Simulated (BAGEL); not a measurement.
**C2F2 (SMILES FC#CF): HF/STO-3G (density fitting with qzvpp-jkfit)**

What is the electronic atomisation energy of C2F2 at HF/STO-3G (density fitting with qzvpp-jkfit)? 

The calculation is run with BAGEL 1.2.2.

8 further runs of the same task are left out: 8 set aside as unsound or not needed.

### 1 The system as given

The species is C2F2 (4 atoms), meant as a singlet with charge 0. SMILES: `FC#CF`. The shape is that of a PBE0-D4/def2-TZVP optimisation.

Bond lengths: F1–C2 1.277 Å, C2–C3 1.184 Å, C3–F4 1.277 Å. Angles: F1–C2–C3 180.0°, C2–C3–F4 180.0°.

### 2 The energy at HF/STO-3G (density fitting with qzvpp-jkfit)

File input.json:

```json
{ "bagel": [

{
  "title": "molecule",
  "basis": "sto-3g",
  "df_basis": "qzvpp-jkfit",
  "angstrom": true,
  "geometry": [
    { "atom": "F", "xyz": [   -0.136400,    0.128000,    1.852800 ] },
    { "atom": "C", "xyz": [   -0.033700,    0.030200,    0.583200 ] },
    { "atom": "C", "xyz": [    0.061400,   -0.060400,   -0.593400 ] },
    { "atom": "F", "xyz": [    0.164100,   -0.158200,   -1.863000 ] }
  ]
},
{
  "title": "hf"
},
{
  "title": "print",
  "file": "orbitals.molden",
  "orbitals": true
}

]}
```

The run is started by

```bash
$ BAGEL_NUM_THREADS=1 BAGEL input.json > input.out
```

The log of the run:

```text
* using 1 threads per process

  ===============================================================
  ===============================================================

  *** Geometry ***

  { "atom" : "F", "xyz" : [     -0.257759,      0.241885,      3.501285 ] },
  { "atom" : "C", "xyz" : [     -0.063684,      0.057070,      1.102088 ] },
  { "atom" : "C", "xyz" : [      0.116029,     -0.114139,     -1.121363 ] },
  { "atom" : "F", "xyz" : [      0.310104,     -0.298955,     -3.520560 ] },

  Number of auxiliary basis functions:      304

  Since a DF basis is specified, we compute 2- and 3-index integrals:
    o Being stored without compression. Storage requirement is 0.001 GB

  Number of basis functions:       20
  Number of electrons      :       30

    * METHOD: MOLECULE                             0.05

  *** RHF ***

  === Nuclear Repulsion ===
    95.5109969519

      * DIIS with orbital gradients will be used.

  === RHF iteration (sto-3g) ===
      0       -270.70523713          0.01684294           0.00
      1       -270.74296540          0.00427139           0.00
      2       -270.74555524          0.00125411           0.00
      3       -270.74588220          0.00023732           0.00
      4       -270.74589495          0.00002423           0.00
      5       -270.74589506          0.00000187           0.00
      6       -270.74589506          0.00000022           0.00
      7       -270.74589506          0.00000001           0.00
      8       -270.74589506          0.00000000           0.00
    * SCF iteration converged.

    * Permanent dipole moment:
           (   -0.000000,     0.000000,     0.000000) a.u.

    * METHOD: HF                                   0.07

    * METHOD: PRINT                                0.00

  ===============================================================
```

Wall time 0.32 s (1 thread of AMD EPYC 7B13 (Zen 3), shared host).

### 3 The C atom at the same level

File job.json:

```json
{ "bagel": [

{
  "title": "molecule",
  "basis": "sto-3g",
  "df_basis": "qzvpp-jkfit",
  "angstrom": "true",
  "geometry": [
    { "atom": "C", "xyz": [       0.000000,       0.000000,       0.000000 ] }
  ]
},

{
  "title": "uhf",
  "nopen": 2
},

{
  "title": "print",
  "file": "orbitals.molden",
  "orbitals": "true"
}

]}
```

Run the same way, it converges to -37.19852 Eh (log not shown).

### 4 The F atom, same level

File input.json:

```json
{ "bagel": [

{
  "title": "molecule",
  "basis": "sto-3g",
  "df_basis": "qzvpp-jkfit",
  "angstrom": "true",
  "geometry": [
    { "atom": "F", "xyz": [       0.000000,       0.000000,       0.000000 ] }
  ]
},

{
  "title": "uhf",
  "nopen": 1
},

{
  "title": "print",
  "file": "orbitals.molden",
  "orbitals": "true"
}

]}
```

Run the same way, it converges to -97.98659 Eh (log not shown).

### 5 Outcome

Level: HF/STO-3G (density fitting with qzvpp-jkfit).

| quantity | value |
| --- | --- |
| molecule: total energy | -270.74590 Eh |
| molecule: dipole moment | 0.00 D |
| molecule: HOMO energy | -8.61 eV |
| molecule: LUMO energy | 11.19 eV |
| molecule: HOMO–LUMO gap | 19.80 eV |
| C atom: total energy | -37.19852 Eh |
| C atom: dipole moment | 0.00 D |
| C atom: ⟨S²⟩ | 2.000 |
| F atom: total energy | -97.98659 Eh |
| F atom: dipole moment | 0.00 D |
| F atom: ⟨S²⟩ | 0.750 |
| electronic atomisation energy | 10.223 eV |

Taking the molecule apart into free atoms costs 10.22 eV (986 kJ/mol), before zero-point energy and without spin-orbit coupling. Hartree–Fock lacks the correlation of the bonding pairs, which as a rule makes this value much too low; in minimal bases other errors can mask that. In a minimal basis such a difference can be off by several eV, whatever the method.
